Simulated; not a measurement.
# Cl3HOZr: molecular dynamics, part 2 of 2

The plan is to follow the molecule's vibrations and see whether its bonds hold. The start is relaxed first. Runs: 100 steps of 0.5 fs under a Nosé-Hoover thermostat at 500 K; 100 steps of 0.5 fs at constant energy, with velocities drawn for 400 K; 100 steps of 0.5 fs under a Langevin thermostat at 1000 K.

RKS PBE0/def2-SVP.

**10. Snapshots as a file**

Extended XYZ, with forces in eV/Å:

```xyz
6
time_fs=6.0 T=335 dE=0.0339
Zr   -0.004    0.051    0.133    0.443   -0.625   -0.130
Cl    0.142    0.258    2.464   -0.001   -0.001   -0.020
Cl    2.160   -0.112   -0.826   -0.359    0.040    0.192
Cl   -1.122    1.858   -0.778   -0.230    0.370   -0.160
O    -0.955   -1.524   -0.304   -0.046   -0.597    0.091
H    -1.250   -2.450   -0.383    0.194    0.812    0.027
6
time_fs=12.5 T=220 dE=0.0932
Zr   -0.010    0.058    0.141    0.895   -0.966   -0.173
Cl    0.134    0.258    2.475   -0.002   -0.013   -0.045
Cl    2.167   -0.115   -0.848   -0.630    0.064    0.350
Cl   -1.109    1.842   -0.777   -0.437    0.689   -0.310
O    -0.961   -1.521   -0.327    0.261   -0.095    0.269
H    -1.044   -2.483   -0.284   -0.087    0.321   -0.090
6
time_fs=19.0 T=107 dE=0.1515
Zr   -0.012    0.061    0.147    1.173   -0.892   -0.180
Cl    0.125    0.258    2.484    0.000   -0.032   -0.069
Cl    2.167   -0.118   -0.866   -0.749    0.067    0.440
Cl   -1.100    1.834   -0.779   -0.525    0.815   -0.370
O    -0.959   -1.516   -0.344    0.234    0.643    0.219
H    -0.885   -2.458   -0.221   -0.133   -0.601   -0.040
6
time_fs=25.0 T=79 dE=0.1663
Zr   -0.010    0.061    0.152    1.181   -0.560   -0.201
Cl    0.117    0.257    2.492    0.008   -0.049   -0.085
Cl    2.159   -0.119   -0.878   -0.717    0.057    0.458
Cl   -1.097    1.834   -0.785   -0.475    0.726   -0.320
O    -0.951   -1.510   -0.353    0.201   -0.040    0.268
H    -0.798   -2.448   -0.201   -0.198   -0.134   -0.120
6
time_fs=31.0 T=111 dE=0.1497
Zr   -0.003    0.058    0.157    0.917   -0.176   -0.244
Cl    0.110    0.256    2.500    0.024   -0.059   -0.103
Cl    2.145   -0.120   -0.886   -0.557    0.042    0.413
Cl   -1.099    1.842   -0.794   -0.324    0.484   -0.189
O    -0.939   -1.506   -0.356    0.253   -0.858    0.336
H    -0.780   -2.460   -0.225   -0.312    0.567   -0.214
6
time_fs=37.5 T=209 dE=0.0986
Zr    0.009    0.055    0.161    0.344    0.085   -0.295
Cl    0.101    0.254    2.507    0.046   -0.056   -0.131
Cl    2.123   -0.121   -0.890   -0.256    0.028    0.296
Cl   -1.105    1.855   -0.806   -0.108    0.150   -0.007
O    -0.922   -1.509   -0.352    0.165   -0.263    0.251
H    -0.848   -2.469   -0.306   -0.190    0.056   -0.114
6
time_fs=44.0 T=277 dE=0.0637
Zr    0.022    0.052    0.163   -0.391    0.148   -0.296
Cl    0.094    0.251    2.512    0.070   -0.042   -0.158
Cl    2.098   -0.121   -0.891    0.151    0.017    0.114
Cl   -1.111    1.870   -0.818    0.099   -0.160    0.159
O    -0.900   -1.518   -0.343    0.248    0.540    0.299
H    -0.987   -2.461   -0.428   -0.177   -0.503   -0.118
6
time_fs=50.0 T=293 dE=0.0556
Zr    0.032    0.049    0.164   -0.985    0.199   -0.204
Cl    0.087    0.248    2.515    0.087   -0.027   -0.168
Cl    2.077   -0.122   -0.891    0.558    0.007   -0.086
Cl   -1.116    1.882   -0.827    0.241   -0.378    0.270
O    -0.877   -1.528   -0.329    0.071   -0.095    0.138
H    -1.156   -2.421   -0.562    0.028    0.294    0.049
```

On run 2: The temperature starts at 400 K and averages 195 K in the second half, where it still rises, from 79 to 293 K. About half is expected from a start at a minimum: kinetic energy passes into potential energy until both shares match. The total energy strays from its start by at most 0.03 meV/atom, 0.2 % of the mean kinetic energy, which is good for a step of 0.5 fs. The bonding pattern survives the run.

**11. Run 3**

100 steps of 0.5 fs under a Langevin thermostat at 1000 K, starting from the last frame of an earlier run, with new velocities.

input.yaml

```yaml
crystal:
  periodic: [false, false, false]
  atoms:
    - { symbol: Zr, position_ang: [0.032141, 0.049277, 0.164397] }
    - { symbol: Cl, position_ang: [0.087343, 0.248477, 2.51532] }
    - { symbol: Cl, position_ang: [2.077214, -0.121667, -0.890833] }
    - { symbol: Cl, position_ang: [-1.116384, 1.882246, -0.82745] }
    - { symbol: O, position_ang: [-0.876572, -1.527462, -0.329031] }
    - { symbol: H, position_ang: [-1.156189, -2.420455, -0.561663] }
basis:
  gaussian: { orbitals: def2-SVP }
hamiltonian:
  xc: pbe0
md:
  timestep: 0.5
  n_steps: 100
  ensemble: nvt_langevin
  temperature: 1000.0
  initial_velocities: maxwell_boltzmann
  seed: 62987
  friction: 0.01
```

The run is started by

```sh
$ dft run input.yaml --threads 2 --pin off --max-ram 3072MiB --backend cpu --events-out ev --progress --plain --runs-dir out
```

Standard output (excerpt; [...] marks lines left out):

```text
Warning: RAYON_NUM_THREADS=2 ignored (pool sized by the plan → 2); use --threads N
[...]
Functional definition: PBE0
[...]
1055 factors; integrals over basis functions are off by at most 1.7e-4 eV
[...]
mean field -40892.09904277 eV, -1502.7569221614 hartree, gradient 1.3e-5 eV, S^2 0.000000; 0 other end points of the search recorded, 0 dependent functions left out
[...]
reference -40892.09910625 eV, -1502.7569244945 hartree; 36, 36 occupied and 68, 68 virtual orbitals, 1055 factors
md step     0: t =     0.00 fs  T =   833.3 K  F+E_penalty+E_count = -40892.09904277 eV  E_kin = 0.646300 eV  (28 SCF iters)
[...]
md step    12: t =     6.00 fs  T =   793.9 K  F+E_penalty+E_count = -40891.93518600 eV  E_kin = 0.615742 eV  (29 SCF iters)
[...]
md step    24: t =    12.00 fs  T =   829.7 K  F+E_penalty+E_count = -40891.87692824 eV  E_kin = 0.643503 eV  (29 SCF iters)
[...]
md step    36: t =    18.00 fs  T =   930.9 K  F+E_penalty+E_count = -40891.88078004 eV  E_kin = 0.721932 eV  (32 SCF iters)
[...]
md step    48: t =    24.00 fs  T =   689.5 K  F+E_penalty+E_count = -40891.77350508 eV  E_kin = 0.534774 eV  (25 SCF iters)
md step    49: t =    24.50 fs  T =   730.6 K  F+E_penalty+E_count = -40891.79338493 eV  E_kin = 0.566608 eV  (32 SCF iters)
```

**12. More of the same log: dynamics from the last frame of an earlier run**

Output, continued (excerpt; [...] marks lines left out):

```text
md step    50: t =    25.00 fs  T =   774.6 K  F+E_penalty+E_count = -40891.82042368 eV  E_kin = 0.600754 eV  (33 SCF iters)
[...]
md step    62: t =    31.00 fs  T =   550.9 K  F+E_penalty+E_count = -40891.76997435 eV  E_kin = 0.427256 eV  (33 SCF iters)
[...]
md step    74: t =    37.00 fs  T =   503.8 K  F+E_penalty+E_count = -40891.69629774 eV  E_kin = 0.390731 eV  (26 SCF iters)
[...]
md step    86: t =    43.00 fs  T =   777.5 K  F+E_penalty+E_count = -40891.87361083 eV  E_kin = 0.603018 eV  (32 SCF iters)
[...]
md step    98: t =    49.00 fs  T =   733.7 K  F+E_penalty+E_count = -40891.75503046 eV  E_kin = 0.569031 eV  (32 SCF iters)
[...]
md step    99: t =    49.50 fs  T =   695.4 K  F+E_penalty+E_count = -40891.71904780 eV  E_kin = 0.539315 eV  (32 SCF iters)
[...]
md step   100: t =    50.00 fs  T =   705.8 K  F+E_penalty+E_count = -40891.75017585 eV  E_kin = 0.547353 eV  (30 SCF iters)
Total energy: -40891.75023848 eV, -1502.7441038405 hartree
Atom 0 at     0.107780     0.072781     0.151639 Å, force     1.131880     0.299765     0.799859 eV/Å
Atom 1 at    -0.138302    -0.253695     2.494006 Å, force     0.349414     0.392950    -0.177650 eV/Å
Atom 2 at     2.245379    -0.005121    -0.923808 Å, force    -0.403113    -0.112641     0.347919 eV/Å
Atom 3 at    -0.971226     1.897638    -0.726694 Å, force    -0.369576     0.694693    -0.153141 eV/Å
Atom 4 at    -0.979036    -1.340571    -0.251751 Å, force     1.820404     2.548054    -0.513861 eV/Å
Atom 5 at    -1.461523    -2.091233    -0.300940 Å, force    -2.529008    -3.822822    -0.303126 eV/Å
Dipole moment:    -0.278455    -0.401792    -0.095581 e Å
```

Run time: 2.2 min. Hardware: 2 threads of AMD EPYC 9B45 (Zen 5), shared host; peak memory 0.26 GiB.

**13. Frames and traces**

The trajectory, every 8 steps (energies from step 0):

```
time (fs)  T (K)  potential energy change (meV/atom)
      0.0    833                                 0.0
      4.0    930                                11.8
      8.0   1010                                15.9
     12.0    830                                37.0
     16.0    978                                31.8
     20.0    863                                46.8
     24.0    690                                54.3
     28.0    618                                67.8
     32.0    501                                61.6
     36.0    566                                64.0
     40.0    632                                50.5
     44.0    797                                47.9
     48.0    857                                35.6
     50.0    706                                58.1
```

time (fs), T (K) and a bar:
```
      0.0        833 ###################
      2.0        721 ############
      4.5        917 ########################
      6.5        760 ###############
      8.5       1031 ##############################
     11.0        751 ##############
     13.0       1024 ##############################
     15.0        865 #####################
     17.5       1003 ############################
     19.5        840 ###################
     21.5        997 ############################
     24.0        690 ###########
     26.0        771 ###############
     28.5        613 ######
     30.5        566 ####
     32.5        544 ##
     35.0        502 
     37.0        504 
     39.0        688 ###########
     41.5        589 #####
     43.5        795 #################
     45.5        668 #########
     48.0        857 ####################
     50.0        706 ############
```

**14. Frames from the trajectory**

Positions (Å) and forces (eV/Å):

```xyz
6
time_fs=6.0 T=794 dE=0.1639
Zr    0.036    0.036    0.170   -0.038    1.954   -0.136
Cl    0.055    0.192    2.515    0.102   -0.010   -0.010
Cl    2.099   -0.110   -0.909    0.213   -0.051    0.072
Cl   -1.102    1.908   -0.836    0.389   -0.666    0.428
O    -0.906   -1.470   -0.298    0.710    2.340    1.413
H    -1.173   -2.233   -0.689   -1.375   -3.568   -1.767
6
time_fs=12.5 T=903 dE=0.1701
Zr    0.042    0.033    0.176    0.885    2.651   -0.273
Cl    0.017    0.121    2.515    0.126    0.043    0.104
Cl    2.148   -0.102   -0.930   -0.385   -0.072    0.354
Cl   -1.084    1.929   -0.827    0.431   -0.769    0.480
O    -0.948   -1.430   -0.256   -1.273   -3.161   -1.761
H    -1.168   -2.210   -0.837    0.216    1.308    1.095
6
time_fs=19.0 T=808 dE=0.2951
Zr    0.055    0.045    0.186    0.295    1.146   -1.065
Cl   -0.029    0.049    2.518    0.181    0.128    0.145
Cl    2.202   -0.083   -0.951   -0.922   -0.044    0.653
Cl   -1.071    1.948   -0.813    0.506   -0.836    0.555
O    -1.007   -1.430   -0.233   -0.706   -2.874   -2.323
H    -1.246   -2.222   -0.863    0.644    2.480    2.035
6
time_fs=25.0 T=775 dE=0.2786
Zr    0.070    0.060    0.189   -0.539   -0.394   -1.494
Cl   -0.075   -0.013    2.515    0.255    0.221    0.075
Cl    2.240   -0.072   -0.973   -1.231   -0.012    0.842
Cl   -1.060    1.950   -0.803    0.529   -0.786    0.568
O    -1.067   -1.445   -0.212    1.500    2.246    0.955
H    -1.302   -2.162   -0.761   -0.513   -1.275   -0.945
6
time_fs=31.0 T=551 dE=0.3291
Zr    0.087    0.072    0.178   -0.905   -1.074   -1.014
Cl   -0.120   -0.070    2.525    0.355    0.319   -0.294
Cl    2.259   -0.060   -0.982   -1.247   -0.009    0.846
Cl   -1.048    1.941   -0.792    0.451   -0.589    0.471
O    -1.093   -1.433   -0.193    1.635    2.034    0.434
H    -1.338   -2.201   -0.688   -0.289   -0.681   -0.443
6
time_fs=37.5 T=543 dE=0.3831
Zr    0.102    0.077    0.160   -0.826   -1.263   -0.335
Cl   -0.142   -0.134    2.522    0.427    0.406   -0.491
Cl    2.269   -0.049   -0.969   -1.053   -0.029    0.715
Cl   -1.021    1.929   -0.779    0.252   -0.239    0.288
O    -1.084   -1.405   -0.193    0.448   -1.260   -1.290
H    -1.380   -2.289   -0.609    0.752    2.386    1.113
6
time_fs=44.0 T=797 dE=0.2875
Zr    0.109    0.075    0.150    0.036   -0.662    0.269
Cl   -0.145   -0.197    2.507    0.419    0.426   -0.366
Cl    2.268   -0.025   -0.947   -0.769   -0.075    0.541
Cl   -0.993    1.911   -0.752   -0.059    0.242    0.051
O    -1.036   -1.365   -0.216   -0.591   -2.178   -1.181
H    -1.446   -2.254   -0.482    0.964    2.247    0.686
6
time_fs=50.0 T=706 dE=0.3489
Zr    0.108    0.073    0.152    1.132    0.300    0.800
Cl   -0.138   -0.254    2.494    0.349    0.393   -0.178
Cl    2.245   -0.005   -0.924   -0.403   -0.113    0.348
Cl   -0.971    1.898   -0.727   -0.370    0.695   -0.153
O    -0.979   -1.341   -0.252    1.820    2.548   -0.514
H    -1.462   -2.091   -0.301   -2.529   -3.823   -0.303
```

Reading of run 3. Against a set 1000 K the second half averages 649 K with a spread of 107 K; 55 meV/atom has gone into potential energy, and a thermostat that acts over some 100 fs has not made it up in 50 fs. No bond forms or breaks.

**15. What came out**

The summary covers parts 1 to 2.

```
                                     quantity                                    value
                      relaxation of the start                  7 moves, 1.229 eV lower
                                run 1: length                      100 steps of 0.5 fs
      run 1: temperature, first and last step                            500 and 296 K
              run 1: temperature, second half            mean 258 K, from 162 to 350 K
         run 1: potential energy, second half  +21 meV/atom from this run's first step
run 1: largest change of the conserved energy                            0.26 meV/atom
                run 1: bonds formed or broken                                        0
                                run 2: length                      100 steps of 0.5 fs
      run 2: temperature, first and last step                            400 and 293 K
              run 2: temperature, second half             mean 195 K, from 75 to 293 K
         run 2: potential energy, second half  +18 meV/atom from this run's first step
    run 2: largest change of the total energy                            0.03 meV/atom
                run 2: bonds formed or broken                                        0
                                run 3: length                      100 steps of 0.5 fs
      run 3: temperature, first and last step                            833 and 706 K
              run 3: temperature, second half            mean 649 K, from 492 to 865 K
         run 3: potential energy, second half  +55 meV/atom from this run's first step
                run 3: bonds formed or broken                                        0
```

What this shows: Mean temperatures of the second halves: 258 K, 195 K, 649 K. No bond formed or broke in any run. A run of 50 fs with 6 atoms shows the motion but fixes no equilibrium value. The nuclei move classically, without zero-point motion, which matters most for hydrogen.
